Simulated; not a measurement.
# P2O3: a trial structure relaxed, part 4 of 4

Aim: relax P2O3 from this start, Th3Ga2 type (P4/mbm, No. 127), and see where it ends.

DFT PBE, scalar-relativistic, plane waves, PAW. The steps go on from the part before.

## Step 5: Full relaxation (candidate A)

The input, input.yaml:

```yaml
crystal:
  lattice:
    - [6.2422764342, 0.0, 0.0]
    - [0.0, 6.2422764342, 0.0]
    - [0.0, 0.0, 2.7641304903]
  atoms:
    - { symbol: P, position: [0.2641217489, 0.7641217489, 0.0] }
    - { symbol: P, position: [0.2358782511, 0.2641217489, 0.0] }
    - { symbol: P, position: [0.7358782511, 0.2358782511, 0.0] }
    - { symbol: P, position: [0.7641217489, 0.7358782511, 0.0] }
    - { symbol: O, position: [0.0, 0.0, 0.0] }
    - { symbol: O, position: [0.5, 0.5, 0.0] }
    - { symbol: O, position: [0.1531177712, 0.6531177712, 0.5] }
    - { symbol: O, position: [0.3468822288, 0.1531177712, 0.5] }
    - { symbol: O, position: [0.8468822288, 0.3468822288, 0.5] }
    - { symbol: O, position: [0.6531177712, 0.8468822288, 0.5] }
basis:
  ecutwfc: 420
kpoints:
  mp_grid: { grid: [6, 6, 10] }
hamiltonian:
  xc: pbe
scf:
  occupations: { method: gaussian, width: 0.02 }
output:
  forces: true
  stress: true
  eigenvalues: true
  write_density: true
  write_potential: true
  elf: true
  volumetric_format: npy
relax:
  adjacent_minimum: "off"
  f_tol: 0.01
  max_steps: 80
  cell: { stress_tol: 0.05 }
```

Launch:

```
$ dft run input.yaml --threads 1 --pin off --max-ram 2560MiB --backend cpu --events-out ev --progress --plain --runs-dir out
```

Standard output:

```text
Warning: RAYON_NUM_THREADS=1 ignored (pool sized by the plan → 1); use --threads N
[... 9 set-up lines as earlier in the session ...]
Crystal: 10 atoms, lattice volume = 107.707 Å³
Basis set: ecut = 420 eV, 2109 PW (Γ), exchange–correlation on 90×90×40 points (8 copies of the dense FFT grid, shifted against one another)
Bands: 38, of which v1, the nominal top of the filled ones, is band 28 counted from 1 (27 counted from 0)
[... 2 set-up lines as earlier in the session ...]
k-points: 60 of 360
[... 8 set-up lines as earlier in the session ...]
SCF iter   1: F=—  HF=-6420.104137 eV  |F-HF|=—  |Δ(HF+E_count)|=         —  Δρ=8.51e-3  dr2=8.15e-2  ethr=1.77e-3  ⟨swp⟩=7.5  Hψ=11696  notcnv=0  defer=8
preconditioner: auto → Resta (q_TF=auto, 2.447 Å⁻¹)  ε∞=5.3  [insulator: Δε(μ)=0.779 eV  Ē_g=12.971 eV  σ=0.020 eV  W_gap=1.00  n_scr=22 (ndim 8)  ℏωp=26.8 eV  f_vac=0.000  D(μ)=0.00/eV (n_scr^D=0)  ε∞_Penn≈5.3]
SCF iter   2: F=—  HF=-6420.084768 eV  |F-HF|=—  |Δ(HF+E_count)|=   1.94e-2  Δρ=4.40e-3  dr2=2.13e-2  ethr=1.45e-4  ⟨swp⟩=2.1  Hψ=3485  notcnv=0  defer=204
SCF iter   3: F=—  HF=-6420.078439 eV  |F-HF|=—  |Δ(HF+E_count)|=   6.33e-3  Δρ=6.78e-4  dr2=6.54e-4  ethr=3.81e-5  ⟨swp⟩=3.3  Hψ=4114  notcnv=0  defer=204
SCF iter   4: F=—  HF=-6420.078369 eV  |F-HF|=—  |Δ(HF+E_count)|=   7.01e-5  Δρ=2.07e-4  dr2=4.97e-5  ethr=1.17e-6  ⟨swp⟩=2.9  Hψ=3807  notcnv=0  defer=204
SCF iter   5: F=—  HF=-6420.078227 eV  |F-HF|=—  |Δ(HF+E_count)|=   1.42e-4  Δρ=3.08e-5  dr2=8.48e-7  ethr=8.88e-8  ⟨swp⟩=2.4  Hψ=3593  notcnv=0  defer=204
SCF iter   6: F=-6420.078227 eV  HF=-6420.078227 eV  |F-HF|=4.01e-9  |Δ(HF+E_count)|=   3.10e-7  Δρ=7.03e-6  dr2=4.87e-8  ethr=1.79e-10  ⟨swp⟩=17.5  Hψ=19060  notcnv=0
SCF 1 converged in 6 iterations: F = -6420.078227 eV  dr2 = 4.87e-8
relax step   1: F+E_penalty+E_count = -6420.07822699 eV  Δ(F+E_penalty+E_count) = +0.000e0 eV  max|allowed force component| = 5.634e-3 eV/Å  Δτ_max = 0.0000 Å  P = -0.099 GPa  Ω = 107.707 Å³  (6 SCF iters, dr2 threshold 1.00e-7 eV, accepted)
Crystal: 10 atoms, lattice volume = 107.658 Å³
[... 2 set-up lines as earlier in the session ...]
iter 1 solved again at ethr=1.19e-7 eV; its pass at ethr=3.10e-3 eV (dr2=6.67e-5 eV) is discarded
SCF iter   1: F=—  HF=-6420.078620 eV  |F-HF|=—  |Δ(HF+E_count)|=         —  Δρ=3.84e-4  dr2=6.84e-5  ethr=1.19e-7  ⟨swp⟩=3.0  Hψ=10131  notcnv=0
preconditioner: auto → Resta (q_TF=auto, 2.447 Å⁻¹)  ε∞=5.3  [insulator: Δε(μ)=0.660 eV  Ē_g=12.972 eV  σ=0.020 eV  W_gap=1.00  n_scr=22 (ndim 8)  ℏωp=26.8 eV  f_vac=0.000  D(μ)=0.00/eV (n_scr^D=0)  ε∞_Penn≈5.3]
SCF iter   2: F=—  HF=-6420.078463 eV  |F-HF|=—  |Δ(HF+E_count)|=   1.57e-4  Δρ=2.02e-4  dr2=1.89e-5  ethr=1.19e-7  ⟨swp⟩=1.7  Hψ=2906  notcnv=0
SCF iter   3: F=—  HF=-6420.078461 eV  |F-HF|=—  |Δ(HF+E_count)|=   2.86e-6  Δρ=2.57e-5  dr2=5.81e-7  ethr=3.37e-8  ⟨swp⟩=2.2  Hψ=3433  notcnv=0
iter 4 did not close the SCF: its close was put off for the readings that it lacked (scf_convergence_deferred on its scf_iter line)
SCF iter   4: F=-6420.078461 eV  HF=-6420.078461 eV  |F-HF|=1.47e-8  |Δ(HF+E_count)|=   4.98e-8  Δρ=6.02e-6  dr2=4.25e-8  ethr=1.04e-9  ⟨swp⟩=2.7  Hψ=3888  notcnv=0
iter 5 did not close the SCF: its close was put off for the readings that it lacked (scf_convergence_deferred on its scf_iter line)
SCF iter   5: F=-6420.078461 eV  HF=-6420.078461 eV  |F-HF|=6.69e-10  |Δ(HF+E_count)|=   2.13e-8  Δρ=1.23e-6  dr2=1.88e-9  ethr=7.60e-11  ⟨swp⟩=2.0  Hψ=3614  notcnv=0
SCF iter   6: F=-6420.078461 eV  HF=-6420.078461 eV  |F-HF|=3.82e-11  |Δ(HF+E_count)|=   1.29e-9  Δρ=3.26e-7  dr2=8.85e-11  ethr=3.36e-12  ⟨swp⟩=8.8  Hψ=15509  notcnv=0
SCF 2 converged in 6 iterations: F = -6420.078461 eV  dr2 = 8.85e-11
relax step   2: F+E_penalty+E_count = -6420.07846059 eV  Δ(F+E_penalty+E_count) = -2.336e-4 eV  max|allowed force component| = 4.392e-3 eV/Å  Δτ_max = 0.0020 Å  P = -0.043 GPa  Ω = 107.658 Å³  energy of the carried Pulay correction = +1.986e-4 eV  (6 SCF iters, accepted)
Crystal: 10 atoms, lattice volume = 107.634 Å³
iter 1 solved again at ethr=5.79e-9 eV; its pass at ethr=3.10e-3 eV (dr2=3.24e-6 eV) is discarded
SCF iter   1: F=—  HF=-6420.078711 eV  |F-HF|=—  |Δ(HF+E_count)|=         —  Δρ=8.38e-5  dr2=3.02e-6  ethr=5.79e-9  ⟨swp⟩=2.8  Hψ=9575  notcnv=0
SCF iter   2: F=—  HF=-6420.078562 eV  |F-HF|=—  |Δ(HF+E_count)|=   1.49e-4  Δρ=4.67e-5  dr2=1.02e-6  ethr=5.40e-9  ⟨swp⟩=2.0  Hψ=3677  notcnv=0
SCF iter   3: F=—  HF=-6420.078562 eV  |F-HF|=—  |Δ(HF+E_count)|=   1.38e-7  Δρ=3.91e-6  dr2=1.31e-8  ethr=1.81e-9  ⟨swp⟩=2.9  Hψ=3840  notcnv=0
iter 4 did not close the SCF: its close was put off for the readings that it lacked (scf_convergence_deferred on its scf_iter line)
SCF iter   4: F=-6420.078562 eV  HF=-6420.078562 eV  |F-HF|=1.98e-9  |Δ(HF+E_count)|=   7.01e-9  Δρ=1.50e-6  dr2=1.92e-9  ethr=2.34e-11  ⟨swp⟩=2.8  Hψ=3866  notcnv=0
iter 5 did not close the SCF: its close was put off for the readings that it lacked (scf_convergence_deferred on its scf_iter line)
SCF iter   5: F=-6420.078562 eV  HF=-6420.078562 eV  |F-HF|=8.55e-11  |Δ(HF+E_count)|=   2.22e-9  Δρ=2.58e-7  dr2=5.51e-11  ethr=3.42e-12  ⟨swp⟩=2.0  Hψ=3622  notcnv=0
SCF iter   6: F=-6420.078562 eV  HF=-6420.078562 eV  |F-HF|=5.46e-12  |Δ(HF+E_count)|=  9.28e-11  Δρ=5.98e-8  dr2=3.01e-12  ethr=1.00e-12  ⟨swp⟩=8.0  Hψ=13517  notcnv=0
SCF 3 converged in 6 iterations: F = -6420.078562 eV  dr2 = 3.01e-12
relax step   3: F+E_penalty+E_count = -6420.07856215 eV  Δ(F+E_penalty+E_count) = -1.016e-4 eV  max|allowed force component| = 2.155e-3 eV/Å  Δτ_max = 0.0004 Å  P = -0.009 GPa  Ω = 107.634 Å³  energy of the carried Pulay correction = +2.949e-4 eV  (6 SCF iters, accepted)
[... 1 set-up line as earlier in the session ...]
iter 1 solved again at ethr=2.95e-7 eV; its pass at ethr=3.10e-3 eV (dr2=1.65e-4 eV) is discarded
SCF iter   1: F=—  HF=-6420.078441 eV  |F-HF|=—  |Δ(HF+E_count)|=         —  Δρ=6.24e-6  dr2=7.46e-9  ethr=2.95e-7  ⟨swp⟩=4.2  Hψ=18997  notcnv=0
eigensolver tolerance schedule: the retry pair's looser diagonalisation over-reported the residual by 22132.37 of it (diagonalisation noise at an unbounded share of the residual, at the tolerance the schedule requests for it); recorded, not acted on — ethr = c·dr2/N_el stays at c = 1.0e-1
preconditioner: auto → Resta (q_TF=auto, 2.447 Å⁻¹)  ε∞=5.3  [insulator: Δε(μ)=0.660 eV  Ē_g=12.973 eV  σ=0.020 eV  W_gap=1.00  n_scr=22 (ndim 8)  ℏωp=26.8 eV  f_vac=0.000  D(μ)=0.00/eV (n_scr^D=0)  ε∞_Penn≈5.3]
SCF iter   2: F=—  HF=-6420.078294 eV  |F-HF|=—  |Δ(HF+E_count)|=   1.47e-4  Δρ=2.86e-6  dr2=1.67e-9  ethr=1.33e-11  ⟨swp⟩=4.8  Hψ=6391  notcnv=0
SCF iter   3: F=—  HF=-6420.078294 eV  |F-HF|=—  |Δ(HF+E_count)|=   3.17e-9  Δρ=1.29e-6  dr2=3.29e-10  ethr=2.97e-12  ⟨swp⟩=2.0  Hψ=3716  notcnv=0
iter 4 did not close the SCF: its close was put off for the readings that it lacked (scf_convergence_deferred on its scf_iter line)
SCF iter   4: F=-6420.078294 eV  HF=-6420.078294 eV  |F-HF|=4.18e-11  |Δ(HF+E_count)|=   1.15e-9  Δρ=1.90e-7  dr2=1.37e-11  ethr=1.00e-12  ⟨swp⟩=2.1  Hψ=3639  notcnv=0
iter 5 did not close the SCF: its close was put off for the readings that it lacked (scf_convergence_deferred on its scf_iter line)
SCF iter   5: F=-6420.078294 eV  HF=-6420.078294 eV  |F-HF|=2.73e-12  |Δ(HF+E_count)|=  4.18e-11  Δρ=5.43e-8  dr2=2.18e-12  ethr=1.00e-12  ⟨swp⟩=1.1  Hψ=2288  notcnv=0
iter 6 did not close the SCF: its close was put off for the readings that it lacked (scf_convergence_deferred on its scf_iter line)
SCF iter   6: F=-6420.078294 eV  HF=-6420.078294 eV  |F-HF|=1.82e-12  |Δ(HF+E_count)|=  3.64e-12  Δρ=2.00e-8  dr2=1.66e-13  ethr=1.00e-12  ⟨swp⟩=1.2  Hψ=2310  notcnv=0
iter 7 did not close the SCF: its close was put off for the readings that it lacked (scf_convergence_deferred on its scf_iter line)
SCF iter   7: F=-6420.078294 eV  HF=-6420.078294 eV  |F-HF|=0.00e0  |Δ(HF+E_count)|=  1.82e-12  Δρ=5.14e-9  dr2=9.87e-15  ethr=1.00e-12  ⟨swp⟩=1.2  Hψ=2306  notcnv=0
SCF iter   8: F=-6420.078294 eV  HF=-6420.078294 eV  |F-HF|=1.82e-12  |Δ(HF+E_count)|=  1.82e-12  Δρ=4.93e-10  dr2=1.35e-16  ethr=1.00e-12  ⟨swp⟩=5.6  Hψ=9454  notcnv=0
SCF 4 converged in 8 iterations: F = -6420.078294 eV  dr2 = 1.35e-16
relax step   4: F+E_penalty+E_count = -6420.07829407 eV  Δ(F+E_penalty+E_count) = +2.681e-4 eV  max|allowed force component| = 2.165e-3 eV/Å  Δτ_max = 0.0000 Å  P = -0.013 GPa  Ω = 107.634 Å³  stress off target by 3.38e-2 GPa  SCF on the basis re-selected at this cell (its energy is not comparable with the rows above)  (8 SCF iters)
basis re-selected at this cell: Δ(F+E_penalty+E_count) = +2.681e-4 eV, ΔP = -0.005 GPa vs the last step (what re-selecting the basis moved, of the pressure what is left beyond the Pulay correction that the steps carried, after the strain that the cell walked since its last selection, with what the two solves' SCF thresholds leave and, on support functions, any second-order correction that the steps lacked; it is no measure of the basis error at this ecutwfc). This SCF's stress stands 3.38e-2 GPa from its target on what of the cell is left free (relax.cell.stress_tol is 5.00e-2 GPa) and its largest allowed force component is 2.16e-3 eV/Å (relax.f_tol is 1.00e-2 eV/Å): within both
SCF converged after 8 iterations
Free energy (F): -6420.078294 eV
Harris-Foulkes:  -6420.078294 eV  (|F-HF|=1.82e-12)
Internal energy: -6420.078294 eV  (E = F + TS)
E sigma→0 (E₀):  -6420.078294 eV
Fermi energy:    8.617576 eV
--- Per-component energies (eV) ---
  E_band       = -11.187164
  E_kinetic    = 1329.459213
  E_local      = -2261.838968  (includes V_loc(G=0)·N_el)
  E_nonlocal   = 420.490984
  E_hartree    = 773.276948
  E_xc         = -684.883903
  E_vxc        = -803.648940  (∫ρ·V_xc dr)
  E_paw        = -3223.476711  (= ΣΔE_a)
  E_vpaw       = -242.217763  (= ΣTr[D̂ρ^β])
  E_aug_tail   = 0.014414  (compensation charges beyond the density's cutoff)
  E_ewald      = -2773.120270
  E_smearing   = -0.000000  (= −TS)
  E_closure    = -0.000000  (closes the sum)
  Σ components = -6420.078294   (vs F -6420.078294, Δ=0.00e0)
--- Forces (eV/Å), atoms counted from 1 ---
  atom   1  P     -0.00216471    -0.00216471    -0.00000000
  atom   2  P      0.00216471    -0.00216471    -0.00000000
  atom   3  P      0.00216471     0.00216471     0.00000000
  atom   4  P     -0.00216471     0.00216471     0.00000000
  atom   5  O     -0.00000000     0.00000000     0.00000000
  atom   6  O      0.00000000    -0.00000000     0.00000000
  atom   7  O      0.00210875     0.00210875    -0.00000000
  atom   8  O     -0.00210875     0.00210875     0.00000000
  atom   9  O     -0.00210875    -0.00210875     0.00000000
  atom  10  O      0.00210875    -0.00210875    -0.00000000
  max |Σ_I F_I| component: 2.60e-18 eV/Å
--- Stress (GPa, compression-positive) ---
       -0.003137      -0.000000       0.000000
       -0.000000      -0.003137       0.000000
        0.000000       0.000000      -0.033818
  P = ⅓ Tr σ = -0.0134 GPa (-0.134 kbar)
--- Band table (eV; the first three rows and the last of 60) ---
  k-point 0: bands = ["-14.2566", "-13.7015", "-13.7015", "-13.5466", "-9.1913", "-8.7296", "-2.0549", "-1.4354", "-1.4354", "0.9051", "1.0281", "1.1618", "1.1618", "1.2413", "1.5367", "1.5367", "2.3756", "3.3628", "3.5025", "4.1597", "4.1597", "6.3040", "6.3040", "7.3646", "7.8753", "7.8753", "8.1301", "8.2876", "9.1371", "10.1799", "11.2546", "11.2546", "11.3015", "11.9227", "14.1728", "14.1728", "15.1302", "15.6930"]
  k-point 1: bands = ["-14.1469", "-13.6043", "-13.6043", "-13.4562", "-9.1378", "-8.7222", "-1.9369", "-1.4677", "-1.4677", "-0.1087", "0.4478", "0.4478", "0.6176", "1.3941", "1.9215", "1.9215", "2.4213", "3.4546", "3.9338", "4.3220", "4.3220", "6.2044", "6.2044", "7.1719", "7.8873", "7.8873", "7.9121", "8.0187", "9.8752", "10.2662", "11.6958", "11.8666", "11.8666", "11.8685", "13.9777", "13.9777", "14.6963", "15.3997"]
  k-point 2: bands = ["-13.8348", "-13.3320", "-13.3320", "-13.2045", "-8.9933", "-8.7239", "-2.0394", "-2.0394", "-1.7590", "-1.5525", "-0.5038", "0.0119", "0.0119", "1.6583", "2.3355", "2.3355", "2.5250", "3.7107", "4.5546", "4.5546", "4.6814", "5.8276", "5.8276", "6.4594", "7.3736", "7.4267", "7.9335", "7.9335", "10.4875", "11.0663", "11.5973", "12.9532", "13.3558", "13.3558", "13.3783", "13.3783", "14.0004", "14.9814"]
  k-point 59: bands = ["-12.5604", "-12.5604", "-12.4464", "-12.4464", "-8.8110", "-8.8110", "-4.7236", "-4.7236", "-3.7817", "-3.7817", "1.4968", "1.4968", "2.0413", "2.0413", "3.3691", "3.3691", "3.5523", "3.5523", "3.7144", "3.7144", "3.9401", "3.9401", "5.0102", "5.0102", "6.5562", "6.5562", "7.7235", "7.7235", "9.8283", "9.8283", "11.7071", "11.7071", "12.5635", "12.5635", "13.8516", "13.8516", "15.5016", "15.5016"]
--- Relaxed structure (3 steps of the walk, 3 accepted, 1 SCFs on fresh bases) ---
  F+E_penalty+E_count = -6420.07829407 eV   max|allowed force component| = 2.165e-3 eV/Å   (the final SCF, on the basis selected at the relaxed cell)
  cell:  # Å, volume = 107.6343 Å³
    - [6.240926192122983, 2.7636733045270596e-35, 1.0580920651617885e-33]
    - [1.9740523603764708e-35, 6.240926192122983, 1.5792418883011768e-35]
    - [4.825177455225039e-34, 6.99301080467397e-36, 2.7634559081471233]
  atoms:
    - { symbol: P, position: [0.2643032160724436, 0.7643032160724437, 5.551609631754029e-35] }
    - { symbol: P, position: [0.23569678392755636, 0.2643032160724436, -4.0288124316234384e-35] }
    - { symbol: P, position: [0.7356967839275563, 0.23569678392755636, -3.157864971316401e-35] }
    - { symbol: P, position: [0.7643032160724437, 0.7356967839275563, 3.3742409809864175e-35] }
    - { symbol: O, position: [-7.81591431845977e-21, -7.815914318459777e-21, 1.1832637761515206e-35] }
    - { symbol: O, position: [0.49999999999999994, 0.49999999999999994, 4.0077191728190545e-36] }
    - { symbol: O, position: [0.1532720236871107, 0.6532720236871107, 0.4999999999999999] }
    - { symbol: O, position: [0.3467279763128893, 0.1532720236871107, 0.4999999999999999] }
    - { symbol: O, position: [0.8467279763128893, 0.3467279763128893, 0.4999999999999999] }
    - { symbol: O, position: [0.6532720236871107, 0.8467279763128893, 0.4999999999999999] }
```

It took 53 s on 1 thread of Intel Xeon at 2.60GHz (Ice Lake), shared host; peak memory 0.54 GiB.

Relaxation path:

```csv
step,E - E(step 1) (eV/cell),largest force component (eV/Å),pressure (GPa),volume (Å³)
1,0.0000,0.0056,-0.10,107.71
2,-0.0002,0.0044,-0.04,107.66
3,-0.0003,0.0022,-0.01,107.63
4,-0.0001,0.0022,-0.01,107.63
```

Step 1 is the start. Step 4 repeats the geometry before it on a plane-wave basis chosen anew for that cell, so its energy need not be comparable with the rows above.

|  | before | after | change |
| --- | --- | --- | --- |
| a (Å) | 6.242 | 6.241 | 0.0 % |
| b (Å) | 6.242 | 6.241 | 0.0 % |
| c (Å) | 2.764 | 2.763 | 0.0 % |
| volume (Å³/atom) | 10.77 | 10.76 | -0.1 % |
| shortest distance (Å) | 1.694 | 1.694 | 0.0 % |
| space group (0.01 Å) | P4/mbm | P4/mbm | same |

The run keeps the 16 symmetry operations of the start, so it could not have lowered the symmetry.

Density in a lattice plane of the grid's cell (edges 6.24 and 6.24 Å, at 0.000 of the third edge), which holds P and O.

Values in e/Å³, 12 rows by 12 columns:
```
2.69 1.10 0.41 0.50 0.43 0.18 0.06 0.07 0.14 0.21 0.32 1.10
0.32 0.32 0.56 0.53 0.86 0.43 0.11 0.14 0.38 0.43 0.56 0.41
0.14 0.21 0.43 0.05 0.53 0.50 0.14 0.21 0.43 0.05 0.53 0.50
0.11 0.14 0.38 0.43 0.56 0.41 0.32 0.32 0.56 0.53 0.86 0.43
0.06 0.07 0.14 0.21 0.32 1.10 2.69 1.10 0.41 0.50 0.43 0.18
0.03 0.06 0.11 0.14 0.32 2.69 7.62 2.69 0.32 0.14 0.11 0.06
0.06 0.18 0.43 0.50 0.41 1.10 2.69 1.10 0.32 0.21 0.14 0.07
0.11 0.43 0.86 0.53 0.56 0.32 0.32 0.41 0.56 0.43 0.38 0.14
0.14 0.50 0.53 0.05 0.43 0.21 0.14 0.50 0.53 0.05 0.43 0.21
0.32 0.41 0.56 0.43 0.38 0.14 0.11 0.43 0.86 0.53 0.56 0.32
2.69 1.10 0.32 0.21 0.14 0.07 0.06 0.18 0.43 0.50 0.41 1.10
7.62 2.69 0.32 0.14 0.11 0.06 0.03 0.06 0.11 0.14 0.32 2.69
```
Columns run along the first of these edges and rows up along the second, over one cell in 12 and 12 even steps from the bottom left corner. Atoms in the plane (fractional): P at (0.26, 0.76), P at (0.24, 0.26), P at (0.74, 0.24), P at (0.76, 0.74), O at (1.00, 1.00), O at (0.50, 0.50).

ELF in the same plane.

Values, 12 rows by 12 columns:
```
0.74 0.71 0.45 0.85 0.94 0.74 0.05 0.03 0.09 0.18 0.34 0.71
0.32 0.34 0.67 0.48 0.95 0.94 0.11 0.09 0.26 0.20 0.67 0.45
0.12 0.18 0.20 0.01 0.49 0.85 0.11 0.18 0.20 0.01 0.48 0.85
0.11 0.09 0.26 0.20 0.67 0.45 0.32 0.34 0.67 0.49 0.95 0.94
0.05 0.03 0.09 0.18 0.34 0.71 0.74 0.71 0.45 0.85 0.94 0.74
0.01 0.05 0.11 0.11 0.32 0.74 0.26 0.74 0.32 0.11 0.11 0.05
0.05 0.74 0.94 0.85 0.45 0.71 0.74 0.71 0.34 0.18 0.09 0.03
0.11 0.94 0.95 0.49 0.67 0.34 0.32 0.45 0.67 0.20 0.26 0.09
0.12 0.85 0.48 0.01 0.20 0.18 0.11 0.85 0.49 0.01 0.20 0.18
0.32 0.45 0.67 0.20 0.26 0.09 0.11 0.94 0.95 0.48 0.67 0.34
0.74 0.71 0.34 0.18 0.09 0.03 0.05 0.74 0.94 0.85 0.45 0.71
0.26 0.74 0.32 0.12 0.11 0.05 0.01 0.05 0.11 0.12 0.32 0.74
```
Columns run along the first of these edges and rows up along the second, over one cell in 12 and 12 even steps from the bottom left corner. Atoms in the plane (fractional): P at (0.26, 0.76), P at (0.24, 0.26), P at (0.74, 0.24), P at (0.76, 0.74), O at (1.00, 1.00), O at (0.50, 0.50).

Both are smooth fields of the valence electrons: close to the nuclei they are not physical.

Outside the cores ELF peaks at 0.99 beside P, off the lines to its neighbours, 0.9 Å from P; 0.88 in the shell around O, 0.6 Å from O; 0.88 beside O, off the lines to its neighbours, 0.6 Å from O.

## Step 6: Variant: mixing.algorithm broyden, mixing.beta 0.1

The input, input.yaml:

```yaml
crystal:
  lattice:
    - [6.2409261921, 0.0, 0.0]
    - [0.0, 6.2409261921, 0.0]
    - [0.0, 0.0, 2.7634559081]
  atoms:
    - { symbol: P, position: [0.2643032161, 0.7643032161, 0.0] }
    - { symbol: P, position: [0.2356967839, 0.2643032161, 0.0] }
    - { symbol: P, position: [0.7356967839, 0.2356967839, 0.0] }
    - { symbol: P, position: [0.7643032161, 0.7356967839, 0.0] }
    - { symbol: O, position: [0.0, 0.0, 0.0] }
    - { symbol: O, position: [0.5, 0.5, 0.0] }
    - { symbol: O, position: [0.1532720237, 0.6532720237, 0.5] }
    - { symbol: O, position: [0.3467279763, 0.1532720237, 0.5] }
    - { symbol: O, position: [0.8467279763, 0.3467279763, 0.5] }
    - { symbol: O, position: [0.6532720237, 0.8467279763, 0.5] }
basis:
  ecutwfc: 420
kpoints:
  mp_grid: { grid: [6, 6, 10] }
hamiltonian:
  xc: pbe
scf:
  occupations: { method: gaussian, width: 0.02 }
  mixing: { algorithm: broyden, beta: 0.1 }
output:
  forces: true
  eigenvalues: true
  stress: true
```

Launch:

```
$ dft run input.yaml --threads 1 --pin off --max-ram 2560MiB --backend cpu --events-out ev --progress --plain --runs-dir out
```

Standard output (excerpt; [...] marks lines left out):

```text
Warning: RAYON_NUM_THREADS=1 ignored (pool sized by the plan → 1); use --threads N
[...]
[... 4 set-up lines as earlier in the session ...]
[...]
Crystal: 10 atoms, lattice volume = 107.634 Å³
[...]
  atom   5  O      0.00000000     0.00000000     0.00000000
  atom   6  O      0.00000000    -0.00000000     0.00000000
  atom   7  O      0.00211566     0.00211566     0.00000000
  atom   8  O     -0.00211566     0.00211566     0.00000000
[...]
--- Stress (GPa, compression-positive) ---
       -0.003164       0.000000       0.000000
        0.000000      -0.003164       0.000000
        0.000000       0.000000      -0.033877
  P = ⅓ Tr σ = -0.0134 GPa (-0.134 kbar)
--- Band table (eV; the first three rows and the last of 60) ---
[...]
```

It took 17 s on 1 thread of Intel Xeon at 2.60GHz (Ice Lake), shared host; peak memory 0.51 GiB.

| run | ending | energy change | pressure (GPa) | gap (eV) | force (eV/Å) | cycles | time |
| --- | --- | --- | --- | --- | --- | --- | --- |
| step 5 | converged | 0 | 0.0 | 0.66 | 0.00 | - | 53 s |
| variant | converged | 0.0 meV/atom | 0.0 | 0.66 | 0.00 | 14 | 17 s |

With the changed mixing the energy agrees within 0.5 meV/atom.

## Step 7: Ranking

This closing draws on all 4 parts.

Formation energies count from the elements, computed with the same settings in runs not shown here.

Rows marked E are candidates relaxed earlier by the same steps.

| candidate | start | space group at the end | atoms | volume (Å³/atom) | energy above the lowest (meV/atom) | gap on the mesh (eV) | formation energy (eV/atom) |
| --- | --- | --- | --- | --- | --- | --- | --- |
| A | Th3Ga2 type (P4/mbm, No. 127) | P4/mbm | 10 | 10.76 | 0.0 | 0.66 | -0.757 |
| E1 | Zr3Ga2 type (P4/mbm, No. 127) | P4/mbm | 10 | 10.76 | 0.0 | 0.66 | -0.757 |

What this shows: A and E1 end within 0.1 meV/atom of each other in the same space group, most likely the same structure. The ranking holds among these candidates alone. With -0.76 eV/atom the lowest lies under the elements, which doesn't yet make it stable against other compounds of them.

These are semilocal Kohn-Sham gaps, which aren't the measured quantity. Such gaps usually fall short of the measured ones.
